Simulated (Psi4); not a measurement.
# GaH2ClO (SMILES [OH][GaH][Cl]): wB97X-V/def2-SVPD, part 2 of 2

Psi4 1.11. The steps go on from the part before.

### 3 The triplet

File run_ase.py:

```python
import numpy as np
from ase.calculators.psi4 import Psi4
from ase import Atoms

a = Atoms(['O', 'Ga', 'Cl', 'H', 'H'], positions=[
    [-1.152400, 0.516000, -0.496900],
    [0.470000, 0.208100, 0.146200],
    [0.927500, -1.856600, 0.504600],
    [-1.672300, -0.281800, -0.622300],
    [1.477200, 1.340600, 0.426900],
])
calc = Psi4(atoms=a, method='wb97x-v', basis='def2-SVPD', memory='2200MB', num_threads=1, charge=0, multiplicity=3, label='clgah2o', reference='uks')
calc.psi4.set_options({'puream': True, 'e_convergence': 1e-09, 'd_convergence': 1e-08, 'scf_type': 'pk', 'dft_radial_points': 99, 'dft_spherical_points': 590, 'maxiter': 100})
a.calc = calc

print(f'energy: {a.get_potential_energy():.6f} eV')
```

Run with:

```
$ python run_ase.py
```

clgah2o.dat:

```text
=> Loading Basis Set <=

    Name: DEF2-SVPD
    Role: ORBITAL
    Keyword: BASIS

         ---------------------------------------------------------
                                   SCF
                              UKS Reference
                        1 Threads,   2098 MiB Core
         ---------------------------------------------------------

  ==> Geometry <==

    Molecular point group: c1
    Full point group: C1

    Geometry (in Angstrom), charge = 0, multiplicity = 3:

       Center              X                  Y                   Z               Mass
    ------------   -----------------  -----------------  -----------------  -----------------
         O           -1.531379267444     0.854454551066    -0.657495556295    15.994914619570
         GA           0.091020732556     0.546554551066    -0.014395556295    68.925573500000
         CL           0.548520732556    -1.518145448934     0.344004443705    34.968852682000
         H           -2.051279267444     0.056654551066    -0.782895556295     1.007825032230
         H            1.098220732556     1.679054551066     0.266304443705     1.007825032230

  Running in c1 symmetry.

  Rotational constants: A =      0.51299  B =      0.11340  C =      0.09287 [cm^-1]
  Rotational constants: A =  15379.12728  B =   3399.55593  C =   2784.12510 [MHz]
  Nuclear repulsion =  255.054728086578365

  Charge       = 0
  Multiplicity = 3
  Electrons    = 58
  Nalpha       = 30
  Nbeta        = 28

  ==> Algorithm <==

  SCF Algorithm Type is PK.
  DIIS enabled.
  MOM disabled.
  Fractional occupation disabled.
  Guess Type is SAD.
  Energy threshold   = 1.00e-09
  Density threshold  = 1.00e-08
  Integral threshold = 1.00e-12

  ==> Primary Basis <==

  Basis Set: DEF2-SVPD
    Blend: DEF2-SVPD
    Number of shells: 42
    Number of basis functions: 104
    Number of Cartesian functions: 112
    Spherical Harmonics?: true
    Max angular momentum: 2

  ==> DFT Potential <==

   => LibXC <=

    Version 7.1.2

   => Composite Functional: WB97X-V <=

    wB97X-V Hyb-GGA Exchange-Correlation Functional

    Deriv               =              1
    GGA                 =           TRUE
    Meta                =          FALSE

    Exchange Hybrid     =           TRUE
    MP2 Hybrid          =          FALSE

   => Exchange-Correlation Functionals <=

    1.0000   wB97X-V range-separated functional

   => Exact (HF) Exchange <=

    0.8330            HF,LR [omega = 0.3000]
    0.1670               HF

   => LibXC Density Thresholds  <==

    XC_HYB_GGA_XC_WB97X_V:  1.00E-14

   => VV10 Non-Local Parameters <=

    VV10 B              =     6.0000E+00
    VV10 C              =     1.0000E-02

   => Molecular Quadrature <=

    Radial Scheme          =       TREUTLER
    Pruning Scheme         =           NONE
    Nuclear Scheme         =       TREUTLER

    Blocking Scheme        =         OCTREE
    BS radius alpha        =              1
    Pruning alpha          =              1
    Radial Points          =             99
    Spherical Points       =            590
    Total Points           =         281451
    Total Blocks           =           2121
    Max Points             =            256
    Max Functions          =            102
    Weights Tolerance      =       1.00E-15

  ==> Integral Setup <==

  Using in-core PK algorithm.
   Calculation information:
      Number of atoms:                   5
      Number of AO shells:              42
      Number of primitives:             80
      Number of atomic orbitals:       112
      Number of basis functions:       104

      Integral cutoff                 1.00e-12
      Number of threads:                 1

  Performing in-core PK
  Using 44725590 doubles for integral storage.
  We computed 382360 shell quartets total.
  Whereas there are 408156 unique shell quartets.

  Computing range-separated integrals for PK
  We computed 382360 wK shell quartets total.
  Whereas there are 408156 wK unique shell quartets.

  ==> DiskJK: Disk-Based J/K Matrices <==

    J tasked:                  Yes
    K tasked:                  Yes
    wK tasked:                 Yes
    Omega:               3.000E-01
    Memory [MiB]:              892
    Schwarz Cutoff:          1E-12

  Cached 50.0% of DFT collocation blocks in 0.334 [GiB].

  Minimum eigenvalue in the overlap matrix is 4.6229488846E-04.
  Reciprocal condition number of the overlap matrix is 7.1039377426E-05.
    Using symmetric orthogonalization.

  ==> Pre-Iterations <==

  SCF Guess: Superposition of Atomic Densities via on-the-fly atomic UHF (no occupation information).

   -------------------------
    Irrep   Nso     Nmo
   -------------------------
     A        104     104
   -------------------------
    Total     104     104
   -------------------------

  ==> Iterations <==

                        Total Energy        Delta E     RMS |[F,P]|

   @UKS iter SAD: -2457.06508984369157   -2.45707e+03   0.00000e+00
   @UKS iter   1: -2458.58844268490930   -1.52335e+00   2.53615e-02 DIIS/ADIIS
   @UKS iter   2: -2402.68647290468834    5.59020e+01   7.46168e-02 DIIS/ADIIS
   @UKS iter   3: -2460.17245511401052   -5.74860e+01   1.34108e-02 DIIS/ADIIS
   @UKS iter   4: -2460.54294204004509   -3.70487e-01   3.71805e-03 DIIS/ADIIS
   @UKS iter   5: -2460.59107952677778   -4.81375e-02   1.59634e-03 DIIS/ADIIS
   @UKS iter   6: -2460.60291969523996   -1.18402e-02   1.76665e-04 DIIS/ADIIS
   @UKS iter   7: -2460.60335958175574   -4.39887e-04   8.35427e-05 DIIS
   @UKS iter   8: -2460.60354690605300   -1.87324e-04   4.49190e-05 DIIS
   @UKS iter   9: -2460.60368438567230   -1.37480e-04   4.43531e-05 DIIS
   @UKS iter  10: -2460.60378932002459   -1.04934e-04   3.66693e-05 DIIS
   @UKS iter  11: -2460.60403480273499   -2.45483e-04   2.75983e-05 DIIS
   @UKS iter  12: -2460.60419884682597   -1.64044e-04   1.98981e-05 DIIS
   @UKS iter  13: -2460.60429680198831   -9.79552e-05   1.46168e-05 DIIS
   @UKS iter  14: -2460.60432683674117   -3.00348e-05   1.06702e-05 DIIS
   @UKS iter  15: -2460.60434268186009   -1.58451e-05   8.22835e-06 DIIS
   @UKS iter  16: -2460.60435390804196   -1.12262e-05   3.44081e-06 DIIS
   @UKS iter  17: -2460.60435516103962   -1.25300e-06   2.87372e-06 DIIS
   @UKS iter  18: -2460.60435582457194   -6.63532e-07   1.20639e-06 DIIS
   @UKS iter  19: -2460.60435587893835   -5.43664e-08   5.96717e-07 DIIS
   @UKS iter  20: -2460.60435589136659   -1.24282e-08   1.00623e-07 DIIS
   @UKS iter  21: -2460.60435589168173   -3.15140e-10   5.01383e-08 DIIS
   @UKS iter  22: -2460.60435589173039   -4.86580e-11   3.70848e-08 DIIS
   @UKS iter  23: -2460.60435589179451   -6.41194e-11   2.43310e-08 DIIS
   @UKS iter  24: -2460.60435589185181   -5.72982e-11   2.35451e-08 DIIS
   @UKS iter  25: -2460.60435589191638   -6.45741e-11   2.31619e-08 DIIS
   @UKS iter  26: -2460.60435589206327   -1.46883e-10   2.25997e-08 DIIS
   @UKS iter  27: -2460.60435589250119   -4.37922e-10   2.15150e-08 DIIS
   @UKS iter  28: -2460.60435589366261   -1.16142e-09   1.75105e-08 DIIS
   @UKS iter  29: -2460.60435589461122   -9.48603e-10   1.35079e-08 DIIS
   @UKS iter  30: -2460.60435589490453   -2.93312e-10   1.12356e-08 DIIS
   @UKS iter  31: -2460.60435589504641   -1.41881e-10   9.83857e-09 DIIS
  Energy and wave function converged.

  ==> Post-Iterations <==

   Electrons on quadrature grid:
      Nalpha   =   30.0000010544 ; deviation = 1.054e-06
      Nbeta    =   28.0000009550 ; deviation = 9.550e-07
      Ntotal   =   58.0000020095 ; deviation = 2.009e-06

   @Spin Contamination Metric:   1.016759633E-02
   @S^2 Expected:                2.000000000E+00
   @S^2 Observed:                2.010167596E+00
   @S   Expected:                1.000000000E+00
   @S   Observed:                1.000000000E+00

    Orbital Energies [Eh]
    ---------------------

    Alpha Occupied:

       1A   -372.388671     2A   -101.584741     3A    -45.971079
       4A    -40.727857     5A    -40.727554     6A    -40.726120
       7A    -19.248205     8A     -9.644929     9A     -7.409460
      10A     -7.399995    11A     -7.395356    12A     -5.631447
      13A     -3.920227    14A     -3.915763    15A     -3.915074
      16A     -1.128124    17A     -1.033197    18A     -0.979939
      19A     -0.972237    20A     -0.969147    21A     -0.964973
      22A     -0.961576    23A     -0.644329    24A     -0.581648
      25A     -0.538848    26A     -0.505301    27A     -0.500149
      28A     -0.476021    29A     -0.455290    30A     -0.183441

    Alpha Virtual:

      31A      0.018503    32A      0.064505    33A      0.078062
      34A      0.101379    35A      0.110361    36A      0.131051
      37A      0.135255    38A      0.137858    39A      0.157135
      40A      0.169290    41A      0.172656    42A      0.191221
      43A      0.216740    44A      0.224902    45A      0.241201
      46A      0.246458    47A      0.271393    48A      0.288866
      49A      0.303052    50A      0.311003    51A      0.319121
      52A      0.334304    53A      0.351399    54A      0.360428
      55A      0.385287    56A      0.408506    57A      0.429558
      58A      0.431089    59A      0.437588    60A      0.484008
      61A      0.516760    62A      0.565171    63A      0.585148
      64A      0.589052    65A      0.606032    66A      0.612022
      67A      0.717502    68A      0.733812    69A      0.742598
      70A      0.755207    71A      0.804707    72A      0.823250
      73A      0.864186    74A      0.893750    75A      0.969451
      76A      1.011054    77A      1.020784    78A      1.060173
      79A      1.107529    80A      1.121893    81A      1.171542
      82A      1.182491    83A      1.224194    84A      1.318131
      85A      1.467453    86A      1.546628    87A      1.754086
      88A      1.755802    89A      1.805313    90A      1.853964
      91A      1.886648    92A      2.012990    93A      2.060410
      94A      2.239234    95A      2.286883    96A      2.320438
      97A      2.366545    98A      2.466399    99A      2.590890
     100A      2.926266   101A      3.053876   102A      3.127203
     103A      3.259676   104A      3.980279

    Beta Occupied:

       1A   -372.387824     2A   -101.580953     3A    -45.970511
       4A    -40.727157     5A    -40.726040     6A    -40.725252
       7A    -19.243005     8A     -9.641631     9A     -7.398688
      10A     -7.397145    11A     -7.392132    12A     -5.629818
      13A     -3.918572    14A     -3.914206    15A     -3.912278
      16A     -1.113833    17A     -1.011404    18A     -0.974806
      19A     -0.969274    20A     -0.965885    21A     -0.960284
      22A     -0.950572    23A     -0.620427    24A     -0.565747
      25A     -0.488815    26A     -0.451005    27A     -0.447543
      28A     -0.437400

    Beta Virtual:

      29A     -0.232167    30A      0.041637    31A      0.052056
      32A      0.075810    33A      0.083285    34A      0.112333
      35A      0.114859    36A      0.135270    37A      0.139665
      38A      0.147382    39A      0.162670    40A      0.179322
      41A      0.182498    42A      0.195846    43A      0.224546
      44A      0.233269    45A      0.249759    46A      0.250060
      47A      0.277502    48A      0.297634    49A      0.309300
      50A      0.316205    51A      0.335977    52A      0.337618
      53A      0.359533    54A      0.367408    55A      0.392063
      56A      0.413865    57A      0.434674    58A      0.441035
      59A      0.447488    60A      0.487655    61A      0.521773
      62A      0.572432    63A      0.589784    64A      0.604625
      65A      0.613721    66A      0.617053    67A      0.730305
      68A      0.744048    69A      0.751732    70A      0.761594
      71A      0.811618    72A      0.832829    73A      0.872495
      74A      0.902212    75A      0.997079    76A      1.036772
      77A      1.048346    78A      1.068705    79A      1.117939
      80A      1.131276    81A      1.187569    82A      1.200458
      83A      1.238783    84A      1.327558    85A      1.477814
      86A      1.557081    87A      1.759990    88A      1.789300
      89A      1.815211    90A      1.879932    91A      1.890749
      92A      2.034710    93A      2.070434    94A      2.247970
      95A      2.295529    96A      2.327797    97A      2.372710
      98A      2.471412    99A      2.603698   100A      2.942924
     101A      3.067824   102A      3.133777   103A      3.272882
     104A      3.985983

    Final Occupation by Irrep:
              A
    DOCC [    28 ]
    SOCC [     2 ]
    NA   [    30 ]
    NB   [    28 ]

  @UKS Final Energy: -2460.60435589504641

   => Energetics <=

    Nuclear Repulsion Energy =            255.0547280865783648
    One-Electron Energy =               -3930.5771402392956588
    Two-Electron Energy =                1301.0446958548218390
    DFT Exchange-Correlation Energy =     -86.3668422918722314
    Empirical Dispersion Energy =           0.0000000000000000
    VV10 Nonlocal Energy =                  0.2402026947210507
    Total Energy =                      -2460.6043558950464103

  UHF NO Occupations:
  HONO-2 :   28  A 1.9969710
  HONO-1 :   29  A 1.0000000
  HONO-0 :   30  A 1.0000000
  LUNO+0 :   31  A 0.0030290
  LUNO+1 :   32  A 0.0010572
  LUNO+2 :   33  A 0.0003624
  LUNO+3 :   34  A 0.0002182

Computation Completed

Properties will be evaluated at   0.000000,   0.000000,   0.000000 [a0]

Properties computed using the SCF density matrix

 Multipole Moments:

 ------------------------------------------------------------------------------------
     Multipole            Electronic (a.u.)      Nuclear  (a.u.)        Total (a.u.)
 ------------------------------------------------------------------------------------

 L = 1.  Multiply by 2.5417464519 to convert [e a0] to [Debye]
 Dipole X            :          2.0740525           -1.9985696            0.0754829
 Dipole Y            :         -0.2274829           -0.5554586           -0.7829415
 Dipole Z            :          0.8065004           -0.7081602            0.0983401
 Magnitude           :                                                    0.7926953

 ------------------------------------------------------------------------------------

	total time  =        233 seconds =       3.88 minutes
```

On the terminal:

```text
energy: -66956.454981 eV
```

Wall time 3.9 min (1 thread of Intel Xeon Platinum 8259CL at 2.50GHz (Skylake/Cascade Lake), shared host); peak memory 0.95 GiB.

### 4 Outcome

This closing draws on all 2 parts.

At wB97X-V/def2-SVPD:

```
                                        quantity           value
                           singlet: total energy  -2460.85721 Eh
                          singlet: dipole moment          0.58 D
                            singlet: HOMO energy       -11.51 eV
                            singlet: LUMO energy         0.72 eV
                          singlet: HOMO–LUMO gap        12.23 eV
                           triplet: total energy  -2460.60436 Eh
                          triplet: dipole moment          2.01 D
     triplet: HOMO energy (highest over α and β)        -4.99 eV
                                   triplet: ⟨S²⟩           2.010
vertical energy of the triplet above the singlet        6.880 eV
```

**Reading.** At this shape the triplet lies 6.88 eV (159 kcal/mol) above the singlet.
